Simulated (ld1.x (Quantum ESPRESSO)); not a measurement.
# Pseudopotential generation for Tc: ultrasoft, PBEsol

Aim: build the potential from the settings below, then test how well it stands in for the atom: other configurations, scattering, ghost states and the plane-wave cutoff that it needs.

Program: ld1.x (Quantum ESPRESSO) 7.5. Reference atom: PBEsol, scalar-relativistic, spherical and spin-unpolarised. All values are calculated.

## (1) The design

The settings as typed:

| Quantity | Value |
| --- | --- |
| element | technetium (Tc, Z = 43) |
| type | ultrasoft |
| frozen core | [Ar] 3d10 |
| valence charge | 15 |
| reference configuration | 4s2 4p6 4d6 5s1 5p0 |
| partial waves | 4s (bound): rcut 1.55, rcutus 1.75 bohr; 5s (bound): rcut 1.55, rcutus 1.75 bohr; 4p (bound): rcut 1.70, rcutus 1.80 bohr; 5p (bound, empty): rcut 1.70, rcutus 1.80 bohr; 4d (bound): rcut 1.50, rcutus 1.70 bohr; 4d channel at 1.5 Ry: rcut 1.50, rcutus 1.70 bohr |
| local potential | all-electron potential smoothed inside 1.65 bohr (lloc = -2) |
| core correction | a·sin(br)/r model core, default radius (core density twice the valence density) |
| augmentation charge | PSQ, radius 1.55 bohr |

The nodes and maxima of the atom's own shells, from an earlier all-electron run, set the scale for the radii.

All-electron outer shells of the reference configuration (PBEsol, scalar-relativistic, ld1.x):

| shell | level (eV) | outermost node (bohr) | outermost maximum (bohr) |
| --- | --- | --- | --- |
| 3p | -412.42 | 0.16 | 0.36 |
| 3d | -246.59 | – | 0.31 |
| 4s | -70.28 | 0.50 | 0.95 |
| 4p | -42.41 | 0.51 | 1.03 |
| 4d | -4.49 | 0.50 | 1.29 |
| 5s | -4.20 | 1.29 | 2.83 |
| 5p | -0.94 | 1.47 | 3.96 |

## (2) Generation

File Tc.in:

```
 &input
   title='Tc', zed=43., rel=1, dft='PBESOL', iswitch=3,
   config='[Kr] 4d6 5s1 5p0',
   nld=3, rlderiv=1.95, eminld=-7.0, emaxld=5.0, deld=0.02
 /
 &inputp
   pseudotype=3, tm=.true., lloc=-2, rcloc=1.65,
   nlcc=.true.,
   which_augfun='PSQ', rmatch_augfun=1.55,
   file_pseudopw='Tc.UPF', file_wfcaegen='ae.wfc', file_wfcncgen='nc.wfc', file_beta='beta', file_chi='chi', file_wfcusgen='us.wfc'
 /
6
4S  1  0   2.00   0.00  1.55  1.75  0.0
5S  2  0   1.00   0.00  1.55  1.75  0.0
4P  2  1   6.00   0.00  1.70  1.80  0.0
5P  3  1   0.00   0.00  1.70  1.80  0.0
4D  3  2   6.00   0.00  1.50  1.70  0.0
4D  3  2   0.00   1.50  1.50  1.70  0.0
 &test
   configts(1)='4s2 4p6 4d6 5s1 5p0'
 /
```

The run is started by

```
$ ld1.x < Tc.in > Tc.out
```

What the program wrote to Tc.out (without the banner and most projector matrices):

```text
     Program LD1 v.7.5
     --------------------------- All-electron run ----------------------------

     Tc
     scalar relativistic calculation

     atomic number is 43.00
     dft =PBESOL   lsd =0 sic =0 latt =0  beta=0.20 tr2=1.0E-14
     Exchange-correlation= PBESOL
                           (   1   4  10   8   0   0   0)
     mesh =1231 r(mesh) = 100.86670 a.u. xmin = -7.00 dx = 0.01250
     1 Ry =  13.60569312 eV, c = 137.03599908

     n l     nl                  e(Ry)          e(Ha)          e(eV)
     1 0     1S 1( 2.00)     -1532.6570      -766.3285    -20852.8604
     2 0     2S 1( 2.00)      -218.4695      -109.2347     -2972.4286
     2 1     2P 1( 6.00)      -195.5419       -97.7710     -2660.4837
     3 0     3S 1( 2.00)       -37.8373       -18.9186      -514.8021
     3 1     3P 1( 6.00)       -30.3122       -15.1561      -412.4185
     4 0     4S 1( 2.00)        -5.1654        -2.5827       -70.2792
     4 1     4P 1( 6.00)        -3.1171        -1.5585       -42.4103
     3 2     3D 1(10.00)       -18.1240        -9.0620      -246.5889
     4 2     4D 1( 6.00)        -0.3299        -0.1650        -4.4887
     5 0     5S 1( 1.00)        -0.3088        -0.1544        -4.2010
     5 1     5P 1( 0.00)        -0.0689        -0.0344        -0.9369

     final scf error:  1.6E-15 reached in  29 iterations

     Etot =   -8566.756227 Ry,   -4283.378114 Ha, -116556.656287 eV

     Ekin =    8845.119090 Ry,    4422.559545 Ha,  120343.975974 eV
     Encl =  -20659.966639 Ry,  -10329.983319 Ha, -281093.166016 eV
     Eh   =    3500.257402 Ry,    1750.128701 Ha,   47623.428066 eV
     Exc  =    -252.166081 Ry,    -126.083040 Ha,   -3430.894311 eV

     normalization and overlap integrals

     s(1S/1S) =  1.000000  <r> =   0.0343  <r2> =    0.0016  r(max) =   0.0224
     s(2S/2S) =  1.000000  <r> =   0.1497  <r2> =    0.0264  r(max) =   0.1257
     s(2P/2P) =  1.000000  <r> =   0.1304  <r2> =    0.0208  r(max) =   0.1004
     s(3S/3S) =  1.000000  <r> =   0.4157  <r2> =    0.1979  r(max) =   0.3730
     s(3P/3P) =  1.000000  <r> =   0.4166  <r2> =    0.2019  r(max) =   0.3638
     s(4S/4S) =  1.000000  <r> =   1.0608  <r2> =    1.2765  r(max) =   0.9525
     s(4P/4P) =  1.000000  <r> =   1.1800  <r2> =    1.5993  r(max) =   1.0266
     s(3D/3D) =  1.000000  <r> =   0.3992  <r2> =    0.1912  r(max) =   0.3131
     s(4D/4D) =  1.000000  <r> =   1.8354  <r2> =    4.2469  r(max) =   1.2857
     s(5S/5S) =  1.000000  <r> =   3.4538  <r2> =   13.7807  r(max) =   2.8258
     s(5P/5P) =  1.000000  <r> =   5.2775  <r2> =   33.4132  r(max) =   3.9602

     ------------------------ End of All-electron run ------------------------

     --------------------- Generating US pseudopotential ---------------------

      Generating local potential from pseudized AE potential:
      Matching radius rcloc =   1.6500
      Enforcing V''(0)=0 (lloc=-2)

      Local pseudo, rcloc= 1.630 Estimated cut-off energy=    12.08 Ry

      Computing core charge for nlcc:

       r > 0.70 : true rho core
       r < 0.70 : rho core = a sin(br)/r    a=  29.22  b=   3.89

      Integrated core pseudo-charge :   6.65
      Wfc-us  4S rcutus= 1.757  Estimated cut-off energy=    17.90 Ry
      Wfc-us  5S rcutus= 1.757  Estimated cut-off energy=    36.24 Ry
      Wfc-us  4P rcutus= 1.802  Estimated cut-off energy=    26.04 Ry
      Wfc-us  5P rcutus= 1.802  Estimated cut-off energy=    47.49 Ry
      Wfc-us  4D rcutus= 1.714  Estimated cut-off energy=    38.75 Ry
      Wfc-us  4D rcutus= 1.714  Estimated cut-off energy=    48.35 Ry

     Q pseudized with Bessel functions
     Expected ecutrho=     174.2014 due to l1=  2   l2=  2

     ------------------- End of pseudopotential generation -------------------

     [... the all-electron block is printed once more ...]


     Computing logarithmic derivative in   1.95437
     Computing logarithmic derivative in   1.95437
     Computing the partial wave expansion
     R is outside the sphere for l=    0 j= 0.00
     R is outside the sphere for l=    0 j= 0.00
     R is outside the sphere for l=    1 j= 0.00
     R is outside the sphere for l=    1 j= 0.00
     R is outside the sphere for l=    2 j= 0.00
     R is outside the sphere for l=    2 j= 0.00

     ---------------------- Testing the pseudopotential ----------------------

     Tc
     scalar relativistic calculation

     atomic number is 43.00   valence charge is 15.00
     dft =PBESOL   lsd =0 sic =0 latt =0  beta=0.20 tr2=1.0E-14
     mesh =1231 r(mesh) = 100.86670 xmin = -7.00 dx = 0.01250

     n l     nl             e AE (Ry)        e PS (Ry)    De AE-PS (Ry)
     1 0     4S   1( 2.00)       -5.16542       -5.16539       -0.00003
     2 1     4P   1( 6.00)       -3.11710       -3.11707       -0.00003
     3 2     4D   1( 6.00)       -0.32992       -0.32991       -0.00001
     2 0     5S   1( 1.00)       -0.30876       -0.30876       -0.00001
     3 1     5P   1( 0.00)       -0.06886       -0.06886       -0.00000

     eps = 2.1E-15  iter =  6

     Etot =   -8566.756227 Ry,   -4283.378114 Ha, -116556.656287 eV
     Etotps =  -181.700488 Ry,     -90.850244 Ha,   -2472.161075 eV

     Ekin =      53.065833 Ry,      26.532916 Ha,     721.997438 eV
     Encl =    -322.103957 Ry,    -161.051979 Ha,   -4382.447594 eV
     Ehrt =     138.356237 Ry,      69.178119 Ha,    1882.432508 eV
     Ecxc =     -37.767757 Ry,     -18.883879 Ha,    -513.856516 eV
     (Ecc =     -16.310554 Ry,      -8.155277 Ha,    -221.916387 eV)
     Epseu=     -13.250844 Ry,      -6.625422 Ha,    -180.286911 eV

     ---------------------- End of pseudopotential test ----------------------
```

Run time: 2.7 s. Hardware: 1 thread, shared host. (Generation and the later configuration tests together.)

All-electron and pseudo partial waves u(r) = r·R(r), from the program's wave files:

```
r (bohr)    5s AE    5s PS    4s AE   4s PS
   0.090   0.1074   0.1443   0.3859  0.2293
   0.180  -0.0140   0.2787  -0.0425  0.4502
   0.270  -0.1554   0.3945  -0.5572  0.6544
   0.360  -0.1478   0.4845  -0.5579  0.8351
   0.450  -0.0453   0.5439  -0.2219  0.9863
   0.540   0.0793   0.5706   0.2093  1.1039
   0.630   0.1824   0.5655   0.5933  1.1857
   0.720   0.2465   0.5314   0.8739  1.2311
   0.810   0.2702   0.4735   1.0449  1.2416
   0.900   0.2587   0.3975   1.1209  1.2201
   0.990   0.2204   0.3102   1.1249  1.1711
   1.080   0.1636   0.2176   1.0790  1.1000
   1.170   0.0956   0.1247   1.0021  1.0127
   1.260   0.0222   0.0354   0.9088  0.9156
   1.350  -0.0523  -0.0480   0.8094  0.8143
   1.440  -0.1249  -0.1245   0.7108  0.7141
   1.530  -0.1936  -0.1941   0.6173  0.6190
   1.620  -0.2571  -0.2574   0.5315  0.5319
   1.710  -0.3148  -0.3148   0.4542  0.4542
   1.800  -0.3663  -0.3663   0.3859  0.3859
   1.890  -0.4117  -0.4117   0.3263  0.3263
   1.980  -0.4511  -0.4511   0.2748  0.2748
   2.070  -0.4850  -0.4850   0.2305  0.2305
   2.160  -0.5134  -0.5134   0.1929  0.1929
   2.250  -0.5370  -0.5370   0.1610  0.1610
   2.340  -0.5561  -0.5561   0.1341  0.1341
```

(Part 1 of 2 ends here.)
